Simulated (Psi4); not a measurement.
# M06-L/def2-TZVPP (core potential) run of CdClF (SMILES [F][Cd][Cl]), part 2 of 2

Psi4 1.11. Earlier steps stand in the parts before.

## Step 3: A single-point energy at M06-L/def2-TZVPP (core potential, ddCOSMO ethanol)

calc.dat

```
memory 1600 mb

molecule {
  0 1
  F     -0.475000     1.959600    -0.054300
  Cd    -0.028500     0.083200    -0.007000
  Cl     0.492600    -2.107400     0.048100
  units angstrom
  symmetry c1
}

set basis def2-TZVPP
set scf_type pk
set ddx true
set ddx_model cosmo
set ddx_solvent ethanol
set ddx_radii_set uff

result, w = energy('m06-l', return_wfn=True)
```

Started as:

```bash
$ psi4 -i calc.dat -o calc.out -n 1
```

calc.out:

```text
Psi4 1.11 release

  PCM or DDX continuum solvation does not make use of molecular symmetry: further calculations in C1 point group.

   => Loading Basis Set <=

    Name: DEF2-TZVPP
    Role: ORBITAL
    Keyword: BASIS

    !!!  WARNING: ECP capability is in beta. Please check occupations closely.  !!!

         ---------------------------------------------------------
                                   SCF
                              RKS Reference
                        1 Threads,   1525 MiB Core
         ---------------------------------------------------------

  ==> Geometry <==

    Molecular point group: c1
    Full point group: C1

    Geometry (in Angstrom), charge = 0, multiplicity = 1:

       Center              X                  Y                   Z               Mass
    ------------   -----------------  -----------------  -----------------  -----------------
         F            0.000033572687    -0.000024857119     2.180213349973    18.998403162730
         CD           0.000033572687    -0.000024857119     0.250841301870   113.903365090000
         CL          -0.000127595534     0.000094471361    -2.001559537187    34.968852682000

  Running in c1 symmetry.

  Rotational constants: A = 59348057.67990  B =      0.07096  C =      0.07096 [cm^-1]
  Rotational constants: A = 1779210008938.41382  B =   2127.31797  C =   2127.31797 [MHz]
  Nuclear repulsion =  148.609892835739231

  Charge       = 0
  Multiplicity = 1
  Electrons    = 46
  Nalpha       = 23
  Nbeta        = 23

  ==> Algorithm <==

  SCF Algorithm Type is PK.
  DIIS enabled.
  MOM disabled.
  Fractional occupation disabled.
  Guess Type is SAD.
  Energy threshold   = 1.00e-06
  Density threshold  = 1.00e-06
  Integral threshold = 1.00e-12

  ==> Primary Basis <==

  Basis Set: DEF2-TZVPP
    Blend: DEF2-TZVPP
    Number of shells: 41
    Number of basis functions: 129
    Number of Cartesian functions: 155
    Spherical Harmonics?: true
    Max angular momentum: 4

  Core potential: DEF2-TZVPP
    Number of shells: 4
    Number of ECP primitives: 14
    Number of ECP core electrons: 28
    Max angular momentum: 3

  ==> DFT Potential <==

   => LibXC <=

    Version 7.1.2

   => Composite Functional: M06-L <=

    M06-L Meta-GGA XC Functional

    Deriv               =              1
    GGA                 =           TRUE
    Meta                =           TRUE

    Exchange Hybrid     =          FALSE
    MP2 Hybrid          =          FALSE

   => Exchange Functionals <=

    1.0000   XC_MGGA_X_M06_L

   => Correlation Functionals <=

    1.0000   XC_MGGA_C_M06_L

   => LibXC Density Thresholds  <==

    XC_MGGA_C_M06_L:  1.00E-12
    XC_MGGA_X_M06_L:  1.00E-15

   => Molecular Quadrature <=

    Radial Scheme          =       TREUTLER
    Pruning Scheme         =           NONE
    Nuclear Scheme         =       TREUTLER

    Blocking Scheme        =         OCTREE
    BS radius alpha        =              1
    Pruning alpha          =              1
    Radial Points          =             75
    Spherical Points       =            302
    Total Points           =          64552
    Total Blocks           =            559
    Max Points             =            253
    Max Functions          =            121
    Weights Tolerance      =       1.00E-15

  +----------------------------------------------------------------+
  |                                                                |
  |                        888      888 Y8b    d8Y                 |
  |                        888      888  Y8b  d8Y                  |
  |                        888      888   Y8888Y                   |
  |                    .d88888  .d88888    Y88Y                    |
  |                   d88  888 d88  888    d88b                    |
  |                   888  888 888  888   d8888b                   |
  |                   Y88b 888 Y88b 888  d8Y  Y8b                  |
  |                     Y88888   Y88888 d8Y    Y8b                 |
  |                                                                |
  |                              |
  |                         Version: 0.7.0                         |
  |                                                                |
  +----------------------------------------------------------------+
    enable_fmm              = True
    eta                     = 0.1
    fmm_local_lmax          = 6
    fmm_multipole_lmax      = 9
    incore                  = False
    jacobi_n_diis           = 20
    lmax                    = 9
    logfile                 =
    maxiter                 = 100
    n_lebedev               = 302
    n_proc                  = 1
    shift                   = -1.0
    solvent_kappa           = 0.0
    solvent_epsilon         = 24.852
    solvent_epsilon_optical = 1.847
    tol                     = 1e-08

    DDX numerical integration setup:

    dft_block_scheme     = ATOMIC
    dft_nuclear_scheme   = BECKE
    dft_pruning_scheme   = ROBUST
    dft_radial_points    = 35
    dft_radial_scheme    = BECKE
    dft_spherical_points = 110

    Cavity sphere setup (in Angstrom):

    Charge       X            Y            Z          Radius
    ------   ----------   ----------   ----------   ----------
      9.00     0.000034    -0.000025     2.180213     1.850200
     20.00     0.000034    -0.000025     0.250841     1.566400
     17.00    -0.000128     0.000094    -2.001560     2.170850

    Cavity sphere setup (in Bohr):

    Charge       X            Y            Z          Radius
    ------   ----------   ----------   ----------   ----------
      9.00     0.000063    -0.000047     4.120006     3.496371
     20.00     0.000063    -0.000047     0.474021     2.960067
     17.00    -0.000241     0.000179    -3.782399     4.102312

  ==> Integral Setup <==

  Using in-core PK algorithm.
   Calculation information:
      Number of atoms:                   3
      Number of AO shells:              41
      Number of primitives:             70
      Number of atomic orbitals:       155
      Number of basis functions:       129

      Integral cutoff                 1.00e-12
      Number of threads:                 1

  Performing in-core PK
  Using 70316610 doubles for integral storage.
  We computed 285111 shell quartets total.
  Whereas there are 371091 unique shell quartets.

  ==> DiskJK: Disk-Based J/K Matrices <==

    J tasked:                  Yes
    K tasked:                   No
    wK tasked:                  No
    Memory [MiB]:             1029
    Schwarz Cutoff:          1E-12

  Cached 25.0% of DFT collocation blocks in 0.103 [GiB].

  Minimum eigenvalue in the overlap matrix is 6.9216004171E-03.
  Reciprocal condition number of the overlap matrix is 1.7956797413E-03.
    Using symmetric orthogonalization.

  ==> Pre-Iterations <==

  SCF Guess: Superposition of Atomic Densities via on-the-fly atomic UHF (no occupation information).

   -------------------------
    Irrep   Nso     Nmo
   -------------------------
     A        129     129
   -------------------------
    Total     129     129
   -------------------------

  ==> Iterations <==

                        Total Energy        Delta E     RMS |[F,P]|

   @RKS iter SAD:  -727.13853021573652   -7.27139e+02   0.00000e+00
   @RKS iter   1:  -727.93683088201294   -7.98301e-01   5.35828e-03 ADIIS/DIIS
   @RKS iter   2:  -727.48394196950733    4.52889e-01   1.05182e-02 ADIIS/DIIS
   @RKS iter   3:  -728.07959650960379   -5.95655e-01   1.70733e-03 ADIIS/DIIS
   @RKS iter   4:  -728.09641589761634   -1.68194e-02   2.96095e-04 ADIIS/DIIS
   @RKS iter   5:  -728.09691538925802   -4.99492e-04   1.03537e-04 ADIIS/DIIS
   @RKS iter   6:  -728.09696213816630   -4.67489e-05   3.91043e-05 DIIS
   @RKS iter   7:  -728.09696838327955   -6.24511e-06   1.01715e-05 DIIS
   @RKS iter   8:  -728.09696921853470   -8.35255e-07   5.18496e-06 DIIS
   @RKS iter   9:  -728.09696935923921   -1.40705e-07   1.56357e-06 DIIS
   @RKS iter  10:  -728.09696937684441   -1.76052e-08   3.96128e-07 DIIS
  Energy and wave function converged.

  ==> Post-Iterations <==

   Electrons on quadrature grid:
      Ntotal   =   46.0000044334 ; deviation = 4.433e-06

    Orbital Energies [Eh]
    ---------------------

    Doubly Occupied:

       1A   -101.130742     2A    -24.392828     3A     -9.360574
       4A     -7.064867     5A     -7.061479     6A     -7.061479
       7A     -4.041907     8A     -2.568793     9A     -2.568793
      10A     -2.565316    11A     -1.045681    12A     -0.740208
      13A     -0.459585    14A     -0.441015    15A     -0.441015
      16A     -0.429386    17A     -0.429272    18A     -0.307353
      19A     -0.286256    20A     -0.286256    21A     -0.284992
      22A     -0.264141    23A     -0.264141

    Virtual:

      24A     -0.009825    25A      0.114452    26A      0.114453
      27A      0.133561    28A      0.221285    29A      0.300459
      30A      0.300459    31A      0.301738    32A      0.393624
      33A      0.400428    34A      0.400428    35A      0.417591
      36A      0.418980    37A      0.428099    38A      0.428099
      39A      0.565165    40A      0.574765    41A      0.575271
      42A      0.613629    43A      0.613629    44A      0.643606
      45A      0.772325    46A      0.772325    47A      0.810211
      48A      1.009075    49A      1.105204    50A      1.493848
      51A      1.570124    52A      1.570124    53A      1.654001
      54A      1.654351    55A      1.671992    56A      1.671992
      57A      1.810387    58A      1.810691    59A      1.898103
      60A      1.898103    61A      1.961688    62A      1.969405
      63A      1.969405    64A      2.042669    65A      2.043306
      66A      2.056232    67A      2.110579    68A      2.147764
      69A      2.149589    70A      2.156163    71A      2.156163
      72A      2.206621    73A      2.206621    74A      2.269254
      75A      2.269254    76A      2.301720    77A      2.352791
      78A      2.352791    79A      2.455625    80A      2.455716
      81A      2.535905    82A      2.535905    83A      2.745693
      84A      2.823580    85A      3.089768    86A      3.345616
      87A      3.345616    88A      3.561031    89A      3.969122
      90A      5.267298    91A      5.267347    92A      5.267347
      93A      5.267451    94A      5.337867    95A      5.337867
      96A      5.667672    97A      6.189147    98A      6.189230
      99A      6.191545   100A      6.191545   101A      6.194195
     102A      6.194431   103A      6.197146   104A      6.197146
     105A      6.279428   106A      7.096309   107A      7.102326
     108A      7.111212   109A      7.111212   110A      7.114120
     111A      7.114120   112A      7.195537   113A      8.060539
     114A      8.060577   115A      8.122614   116A      8.122614
     117A      8.252593   118A      8.482166   119A      8.483374
     120A      8.578658   121A      8.578658   122A      8.967726
     123A     10.835338   124A     10.835338   125A     11.062714
     126A     24.712747   127A     36.288095   128A     56.915446
     129A    113.815252

    Final Occupation by Irrep:
              A
    DOCC [    23 ]
    NA   [    23 ]
    NB   [    23 ]

  @RKS Final Energy:  -728.09696937684441

   => Energetics <=

    Nuclear Repulsion Energy =            148.6098928357392310
    One-Electron Energy =               -1368.4724343199095529
    Two-Electron Energy =                 546.2879950135179570
    DFT Exchange-Correlation Energy =     -54.4327351643267292
    Empirical Dispersion Energy =           0.0000000000000000
    VV10 Nonlocal Energy =                  0.0000000000000000
    DD Solvation Energy =                 -0.0896877418653308
    Total Energy =                       -728.0969693768444131

Computation Completed

Properties will be evaluated at   0.000000,   0.000000,   0.000000 [a0]

Properties computed using the SCF density matrix

 Multipole Moments:

 ------------------------------------------------------------------------------------
     Multipole            Electronic (a.u.)      Nuclear  (a.u.)        Total (a.u.)
 ------------------------------------------------------------------------------------

 L = 1.  Multiply by 2.5417464519 to convert [e a0] to [Debye]
 Dipole X            :          0.0024670           -0.0022592            0.0002078
 Dipole Y            :         -0.0018265            0.0016727           -0.0001538
 Dipole Z            :         18.0389219          -17.7403066            0.2986154
 Magnitude           :                                                    0.2986155

 ------------------------------------------------------------------------------------

	total time  =          8 seconds =       0.13 minutes

    Psi4 run time: 0:00:08.37
```

Wall time 9 s (1 thread of AMD EPYC 9B45 (Zen 5), shared host); peak memory 0.87 GiB.

## Step 4: Outcome

This closing draws on all 2 parts.

At M06-L/def2-TZVPP (core potential):

| quantity | value |
| --- | --- |
| gas phase: total energy | -728.03220 Eh |
| gas phase: dipole moment | 0.39 D |
| gas phase: HOMO energy | -7.95 eV |
| gas phase: LUMO energy | -2.86 eV |
| gas phase: HOMO–LUMO gap | 5.09 eV |
| ddCOSMO, ethanol: total energy | -728.09697 Eh |
| ddCOSMO, ethanol: dipole moment | 0.76 D |
| ddCOSMO, ethanol: HOMO energy | -7.19 eV |
| ddCOSMO, ethanol: LUMO energy | -0.27 eV |
| ddCOSMO, ethanol: HOMO–LUMO gap | 6.92 eV |
| ddCOSMO, ethanol: solvent term in the energy | -235.5 kJ/mol |
| energy change from gas to solvent at fixed shape | -1.763 eV |

The solvent model (ddCOSMO, ethanol) lowers the energy by 1.76 eV (−170 kJ/mol) at the same shape. It holds the electrostatic part alone, without cavity or dispersion terms.
